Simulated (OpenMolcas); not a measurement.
**Cr³⁺ with 6 ligands (hydroxide): CASSCF and CASPT2 levels and susceptibility**

Aim: the ligand-field states of Cr³⁺ in this surrounding, its lowest levels with spin-orbit coupling and its magnetic susceptibility.

The numbers are computed with OpenMolcas 26.06 (state-averaged CASSCF and CASPT2, spin-orbit coupling by RASSI with atomic mean-field integrals), except any that are marked as measured or tabulated.

### 1 The atom as given

* Species: Cr³⁺ (chromium, Z = 24, 21 electrons)
* Basis: ANO-RCC-VTZP [6s5p3d2f1g], 173 functions with the ligands
* Scalar Hamiltonian: DKH2, point nucleus
* Inactive shells: 1s 2s 2p 3s 3p of the metal, and all ligand shells
* Active space: 3 electrons in 5 orbitals (3d)
* Some configurations of this space: 3d³
* Orbitals: optimised for each spin and parity, averaged over all roots

Outer shells as boxes (Hund's rule):

3d3
```
3d [↑ ][↑ ][↑ ][  ][  ]
```

Cr³⁺ is taken with 6 ligands (hydroxide) in tetragonal octahedron coordination (Ci) at 1.99 Å, the axial distance 2.030 Å. Ligand basis ANO-RCC-VDZP. The distances are assumed, not relaxed.

```xyz
13

Cr    0.0000    0.0000    0.0000
O     1.9900    0.0000    0.0000
H     2.3999    0.8791    0.0000
O     0.0000    1.9900    0.0000
H     0.0000    2.3999    0.8791
O    -1.9900    0.0000    0.0000
H    -2.3999   -0.8791    0.0000
O     0.0000   -1.9900    0.0000
H     0.0000   -2.3999   -0.8791
O     0.0000    0.0000    2.0298
H     0.8791    0.0000    2.4397
O     0.0000    0.0000   -2.0298
H    -0.8791    0.0000   -2.4397
```

The work runs as a chain of OpenMolcas steps in one folder; each step below is one input file. Labels, J, g values, rates, χT and fits are worked out afterwards by a script from the matrices that RASSI stores. The input lists half of the charges; inversion (Group=XYZ) makes the rest.

### 2 GATEWAY and SEWARD: basis and integrals

File a.inp:

```
&GATEWAY
Coord
13

Cr 0.0 0.0 0.0
O 1.990000 0.000000 0.000000
H 2.399940 0.879119 0.000000
O 0.000000 1.990000 0.000000
H 0.000000 2.399940 0.879119
O -1.990000 0.000000 0.000000
H -2.399940 -0.879119 0.000000
O 0.000000 -1.990000 0.000000
H 0.000000 -2.399940 -0.879119
O 0.000000 0.000000 2.029800
H 0.879119 0.000000 2.439740
O 0.000000 0.000000 -2.029800
H -0.879119 0.000000 -2.439740
Basis=Cr.ANO-RCC-VTZP,H.ANO-RCC-VDZP,O.ANO-RCC-VDZP
Group=XYZ
NoMove
AngMom=0.0 0.0 0.0
AMFI
RICD
XField
3 Angstrom 0
5.190000 0.000000 0.000000 0.500000
0.000000 5.190000 0.000000 0.500000
0.000000 0.000000 5.229800 0.500000
&SEWARD
```

Launch:

```console
$ OMP_NUM_THREADS=1 MOLCAS_MEM=2457 MOLCAS_PROJECT=a pymolcas a.inp > a.log
```

Log:

```text
Basis set label: CR.ANO-RCC...6S5P3D2F1G.

      Electronic valence basis set:
      ------------------
      Associated Effective Charge  24.000000 au
      Associated Actual Charge     24.000000 au
      Nuclear Model: Point charge

      Shell  nPrim  nBasis  Cartesian Spherical Contaminant
         s      21       6        X
         p      15       5        X
         d      10       3                 X
         f       6       2                 X
         g       4       1                 X
                  Relativistic Douglas-Kroll-Hess integrals:
                    - DKH order of Hamiltonian: 2
                    - DKH order of Properties : 0
                  Atomic mean-field integrals
```

### 3 CASSCF: quartets of even parity, 10 roots

File a.inp:

```
&RASSCF
FileOrb=start.orb
Symmetry=1
Spin=4
nActEl=3 0 0
Inactive=18 21
Ras2=5 0
CIRoot=10 10 1
SDav=10
CIMx=300
Iter=150 100
PrWF=0.3
OrbListing=Nothing
MaxOrb=0
LevShft=1.0
>>> COPY $Project.JobIph JOB001
```

start.orb holds start orbitals that the driver prepared beforehand, or those of the step before.

Log (excerpt; [...] marks lines left out):

```text
[...]
      Number of active orbitals                  5
[...]
      Spin quantum number                      1.5
[...]
      Active orbitals                            5   0
[...]
      Number of CSFs                            10
      Number of root(s) required                10
[...]
      Convergence after 18 iterations
[...]
      Natural orbitals and occupation numbers for root  1
      sym 1:   0.999972   1.000000   0.000028   0.999972   0.000028
      Natural orbitals and occupation numbers for root  2
      sym 1:   1.000000   0.989976   0.989976   0.010024   0.010024
      Natural orbitals and occupation numbers for root  3
      sym 1:   1.000000   0.011108   0.011108   0.988892   0.988892
::    RASSCF root number  1 Total energy:  -1503.44688022
::    RASSCF root number  2 Total energy:  -1503.38327879
::    RASSCF root number  3 Total energy:  -1503.38231008
[...]
::    RASSCF root number  7 Total energy:  -1503.34065551
::    RASSCF root number  8 Total energy:  -1503.28316253
::    RASSCF root number  9 Total energy:  -1503.28238649
::    RASSCF root number 10 Total energy:  -1503.27759322
```

### 4 Reference wave functions, doublets of even parity, 40 roots

File a.inp:

```
&RASSCF
FileOrb=start.orb
Symmetry=1
Spin=2
nActEl=3 0 0
Inactive=18 21
Ras2=5 0
CIRoot=40 40 1
SDav=40
CIMx=300
Iter=150 100
PrWF=0.3
OrbListing=Nothing
MaxOrb=0
LevShft=1.0
>>> COPY $Project.JobIph JOB002
```

Launch:

```console
$ OMP_NUM_THREADS=1 MOLCAS_MEM=2457 MOLCAS_PROJECT=a pymolcas a.inp > a.log
```

Log (excerpt; [...] marks lines left out):

```text
[...]
      Number of active orbitals                  5
[...]
      Spin quantum number                      0.5
[...]
      Active orbitals                            5   0
[...]
      Number of CSFs                            40
      Number of root(s) required                40
[...]
      Convergence after 13 iterations
[...]
      Natural orbitals and occupation numbers for root  1
      sym 1:   0.949829   1.018091   0.010558   0.976622   0.044900
      Natural orbitals and occupation numbers for root  2
      sym 1:   1.013686   0.970974   0.040576   0.962479   0.012285
      Natural orbitals and occupation numbers for root  3
      sym 1:   0.985618   1.046107   0.027880   0.922780   0.017615
::    RASSCF root number  1 Total energy:  -1503.35827924
::    RASSCF root number  2 Total energy:  -1503.35801379
::    RASSCF root number  3 Total energy:  -1503.35401608
[...]
::    RASSCF root number 27 Total energy:  -1503.21337381
::    RASSCF root number 28 Total energy:  -1503.20818406
::    RASSCF root number 29 Total energy:  -1503.20495988
::    RASSCF root number 30 Total energy:  -1503.20385848
```

### 5 RASSI: spin-orbit coupling between the states

File a.inp:

```
&RASSI
NrOfJobIphs=2 10 40
1 2 3 4 5 6 7 8 9 10
1 2 3 4 5 6 7 8 9 10 11 12 13 14 15 16 17 18 19 20 21 22 23 24 25 26 27
28 29 30 31 32 33 34 35 36 37 38 39 40
IphNames
JOB001
JOB002
EJob
SpinOrbit
DIPRint=1.0
SOCoupling=1000.0
Subsets=2
Property=9
'ANGMOM' 1 'ANGMOM' 2 'ANGMOM' 3 'MLTPL  1' 1 'MLTPL  1' 2 'MLTPL  1' 3
'AMFI' 1 'AMFI' 2 'AMFI' 3
SOProperty=3
'ANGMOM' 1 'ANGMOM' 2 'ANGMOM' 3
```

Launch:

```console
$ OMP_NUM_THREADS=1 MOLCAS_MEM=2457 MOLCAS_PROJECT=a pymolcas a.inp > a.log
```

Log:

```text
SPIN-FREE ENERGIES:
  (Shifted by EMIN (a.u.) =      -1503.4468802163)

 SF State       Relative EMIN(au)   Rel lowest level(eV)    D:o, cm**(-1)

     1             0.0000000000        0.0000000000              0.0000
     2             0.0636014215        1.7306828471          13958.8985
     3             0.0645701381        1.7570429672          14171.5073
     4             0.0680298801        1.8511873433          14930.8329
    11             0.0886009731        2.4109552996          19445.6659
    12             0.0888664259        2.4181786383          19503.9261
    13             0.0928641354        2.5269618568          20381.3219
    14             0.0929606311        2.5295876380          20402.5002
    15             0.0940409715        2.5589851980          20639.6075
     5             0.0998864292        2.7180482062          21922.5372
     6             0.1043441460        2.8393488590          22900.8930
     7             0.1062247014        2.8905213774          23313.6272
    16             0.1239879771        3.3738847352          27212.2156
    17             0.1262695019        3.4359681876          27712.9524
    18             0.1266643810        3.4467133938          27799.6183
    19             0.1398101887        3.8044290472          30684.7896
    20             0.1500685812        4.0835741263          32936.2465
    21             0.1508899384        4.1059243946          33116.5136
    22             0.1537638507        4.1841275308          33747.2644
    23             0.1566016719        4.2613485816          34370.0942
    24             0.1579118774        4.2970010888          34657.6511
    25             0.1584461606        4.3115396756          34774.9127
     8             0.1637176910        4.4549853252          35931.8799
     9             0.1644937255        4.4761022995          36102.1998
    26             0.1672246989        4.5504158714          36701.5791
    27             0.1683222694        4.5802822867          36942.4680
    10             0.1692870005        4.6065339578          37154.2020
    28             0.1811749582        4.9300217658          39763.3072
    29             0.1842359970        5.0133168743          40435.1275
    30             0.1854382370        5.0460314913          40698.9887
    31             0.2105832371        5.7302618010          46217.6783
    32             0.2158331443        5.8731190538          47369.8998
    33             0.2168418532        5.9005674210          47591.2858
    34             0.2191811206        5.9642221306          48104.6956
    35             0.2203758557        5.9967325285          48366.9097
    36             0.2210342664        6.0146487956          48511.4141
    37             0.2335064084        6.3540330709          51248.7329
    38             0.2386961524        6.4952531974          52387.7500
    39             0.2419203373        6.5829877392          53095.3768
    40             0.2430217393        6.6129584132          53337.1066
Eigenvalues of complex Hamiltonian:
   -----------------------------------
  (Shifted by EMIN (a.u.) =      -1503.4468802163)

 SO State       Relative EMIN(au)   Rel lowest level(eV)    D:o, cm**(-1)

     1            -0.0000644907        0.0000000000              0.0000
     2            -0.0000644907        0.0000000000              0.0000
     3            -0.0000617000        0.0000759372              0.6125
     4            -0.0000617000        0.0000759372              0.6125
     5             0.0633686850        1.7261046456          13921.9729
     6             0.0633686850        1.7261046456          13921.9729
     7             0.0635316385        1.7305388339          13957.7370
     8             0.0635316385        1.7305388339          13957.7370
     9             0.0644972540        1.7568145716          14169.6651
    10             0.0644972540        1.7568145716          14169.6651
    11             0.0646126665        1.7599551043          14194.9952
    12             0.0646126665        1.7599551043          14194.9952
    13             0.0679065482        1.8495861924          14917.9187
    14             0.0679065482        1.8495861924          14917.9187
    15             0.0680007527        1.8521496274          14938.5942
    16             0.0680007527        1.8521496274          14938.5942
    17             0.0886068315        2.4128695975          19461.1058
    18             0.0886068315        2.4128695975          19461.1058
    19             0.0888772649        2.4202284639          19520.4590
    20             0.0888772649        2.4202284639          19520.4590
    21             0.0924983815        2.5187640669          20315.2022
    22             0.0924983815        2.5187640669          20315.2022
    23             0.0929654974        2.5314749393          20417.7223
    24             0.0929654974        2.5314749393          20417.7223
    25             0.0939650822        2.5586750260          20637.1058
    26             0.0939650822        2.5586750260          20637.1058
    27             0.0997968286        2.7173649301          21917.0262
    28             0.0997968286        2.7173649301          21917.0262
    29             0.0999513982        2.7215709831          21950.9503
    30             0.0999513982        2.7215709831          21950.9503
    31             0.1042230092        2.8378074399          22888.4606
    32             0.1042230092        2.8378074399          22888.4606
    33             0.1044548925        2.8441173059          22939.3531
    34             0.1044548925        2.8441173059          22939.3531
    35             0.1063070675        2.8945175553          23345.8585
    36             0.1063070675        2.8945175553          23345.8585
    37             0.1063977531        2.8969852364          23365.7617
    38             0.1063977531        2.8969852364          23365.7617
    39             0.1240210478        3.3765395163          27233.6278
    40             0.1240210478        3.3765395163          27233.6278
    41             0.1262673429        3.4376643181          27726.6326
Weights of the five most important spin-orbit-free states for each spin-orbit state.

 SO State  Total energy (au)           Spin-free states, spin, and weights
 -------------------------------------------------------------------------------------------------------
    1        -0.000064       1 1.5  0.9992    2 1.5  0.0003    3 1.5  0.0002    4 1.5  0.0001   16 0.5  0.0001
    2        -0.000064       1 1.5  0.9992    2 1.5  0.0003    3 1.5  0.0002    4 1.5  0.0001   16 0.5  0.0001
    3        -0.000062       1 1.5  0.9992    4 1.5  0.0002    3 1.5  0.0002    2 1.5  0.0001   18 0.5  0.0001
    4        -0.000062       1 1.5  0.9992    4 1.5  0.0002    3 1.5  0.0002    2 1.5  0.0001   18 0.5  0.0001
    5         0.063369       2 1.5  0.8993    3 1.5  0.0970    4 1.5  0.0013   12 0.5  0.0007   11 0.5  0.0006
    6         0.063369       2 1.5  0.8993    3 1.5  0.0970    4 1.5  0.0013   12 0.5  0.0007   11 0.5  0.0006
    7         0.063532       2 1.5  0.9757    3 1.5  0.0210    4 1.5  0.0016    1 1.5  0.0004    5 1.5  0.0004
    8         0.063532       2 1.5  0.9757    3 1.5  0.0210    4 1.5  0.0016    1 1.5  0.0004    5 1.5  0.0004
    9         0.064497       3 1.5  0.9641    2 1.5  0.0292    4 1.5  0.0032   11 0.5  0.0018    5 1.5  0.0007
   10         0.064497       3 1.5  0.9641    2 1.5  0.0292    4 1.5  0.0032   11 0.5  0.0018    5 1.5  0.0007
   11         0.064613       3 1.5  0.9086    2 1.5  0.0883   11 0.5  0.0010    4 1.5  0.0005   14 0.5  0.0003
   12         0.064613       3 1.5  0.9086    2 1.5  0.0883   11 0.5  0.0010    4 1.5  0.0005   14 0.5  0.0003
```

These steps: 44 s of run time, 1 thread of Arm Neoverse V1, shared host.

States without spin-orbit coupling:

| state | degeneracy | E (cm-1) |
| --- | --- | --- |
| quartet | 1 | 0 |
| quartet | 1 | 13959 |
| quartet | 1 | 14172 |
| quartet | 1 | 14931 |
| doublet | 1 | 19446 |
| doublet | 1 | 19504 |
| doublet | 1 | 20381 |
| doublet | 1 | 20403 |
| doublet | 1 | 20640 |
| quartet | 1 | 21923 |
| quartet | 1 | 22901 |
| quartet | 1 | 23314 |
| doublet | 1 | 27212 |
| doublet | 1 | 27713 |
| doublet | 1 | 27800 |
| doublet | 1 | 30685 |
| doublet | 1 | 32936 |
| doublet | 1 | 33117 |
| doublet | 1 | 33747 |
| doublet | 1 | 34370 |
| doublet | 1 | 34658 |
| doublet | 1 | 34775 |
| quartet | 1 | 35932 |
| quartet | 1 | 36102 |

With spin-orbit coupling:

```json
{"E (cm-1)": "0.0", "Degeneracy": "2", "2S+1": "4", "g": "1.88 3.18 4.57"}
{"E (cm-1)": "0.6", "Degeneracy": "2", "2S+1": "4", "g": "0.65 0.74 5.80"}
{"E (cm-1)": "13922", "Degeneracy": "2", "2S+1": "4", "g": "1.19 1.42 4.78"}
{"E (cm-1)": "13958", "Degeneracy": "2", "2S+1": "4", "g": "1.37 2.32 5.13"}
{"E (cm-1)": "14170", "Degeneracy": "2", "2S+1": "4", "g": "0.56 0.62 5.55"}
{"E (cm-1)": "14195", "Degeneracy": "2", "2S+1": "4", "g": "1.87 3.42 4.93"}
{"E (cm-1)": "14918", "Degeneracy": "2", "2S+1": "4", "g": "2.04 3.86 3.98"}
{"E (cm-1)": "14939", "Degeneracy": "2", "2S+1": "4", "g": "0.07 0.07 6.12"}
{"E (cm-1)": "19461", "Degeneracy": "2", "2S+1": "2", "g": "1.32 1.69 1.80"}
{"E (cm-1)": "19520", "Degeneracy": "2", "2S+1": "2", "g": "1.43 1.50 2.01"}
{"E (cm-1)": "20315", "Degeneracy": "2", "2S+1": "2", "g": "0.45 0.73 3.71"}
{"E (cm-1)": "20418", "Degeneracy": "2", "2S+1": "2", "g": "0.30 0.90 1.55"}
{"E (cm-1)": "20637", "Degeneracy": "2", "2S+1": "2", "g": "1.26 1.31 1.80"}
{"E (cm-1)": "21917", "Degeneracy": "2", "2S+1": "4", "g": "1.96 3.28 4.17"}
{"E (cm-1)": "21951", "Degeneracy": "2", "2S+1": "4", "g": "0.45 0.49 5.97"}
{"E (cm-1)": "22888", "Degeneracy": "2", "2S+1": "4", "g": "0.77 0.91 5.24"}
{"E (cm-1)": "22939", "Degeneracy": "2", "2S+1": "4", "g": "1.67 3.28 4.84"}
{"E (cm-1)": "23346", "Degeneracy": "2", "2S+1": "4", "g": "1.31 1.44 5.90"}
{"E (cm-1)": "23366", "Degeneracy": "2", "2S+1": "4", "g": "1.78 2.58 5.76"}
{"E (cm-1)": "27234", "Degeneracy": "2", "2S+1": "2", "g": "1.67 1.71 1.91"}
{"E (cm-1)": "27727", "Degeneracy": "2", "2S+1": "2", "g": "0.89 1.38 1.44"}
{"E (cm-1)": "27851", "Degeneracy": "2", "2S+1": "2", "g": "1.25 1.51 2.83"}
{"E (cm-1)": "30710", "Degeneracy": "2", "2S+1": "2", "g": "2.14 2.17 2.19"}
{"E (cm-1)": "32942", "Degeneracy": "2", "2S+1": "2", "g": "1.71 1.89 1.97"}
```

The table of states holds 24 of 50 computed; the rest, higher up, is left out. Principal g values are given for doublets only; a zero marks a field direction without first-order Zeeman splitting.

Powder χT (cm³ K/mol): 1.79 at 2 K, 1.80 at 5 K, 1.80 at 10 K, 1.80 at 20 K, 1.80 at 50 K, 1.81 at 100 K, 1.81 at 150 K, 1.82 at 200 K, 1.83 at 250 K, 1.83 at 300 K.

The orbitals of the open shell are 88 to 97 % metal; the Mulliken charge of the metal is +1.89 e.

[end of part 1 of 2]
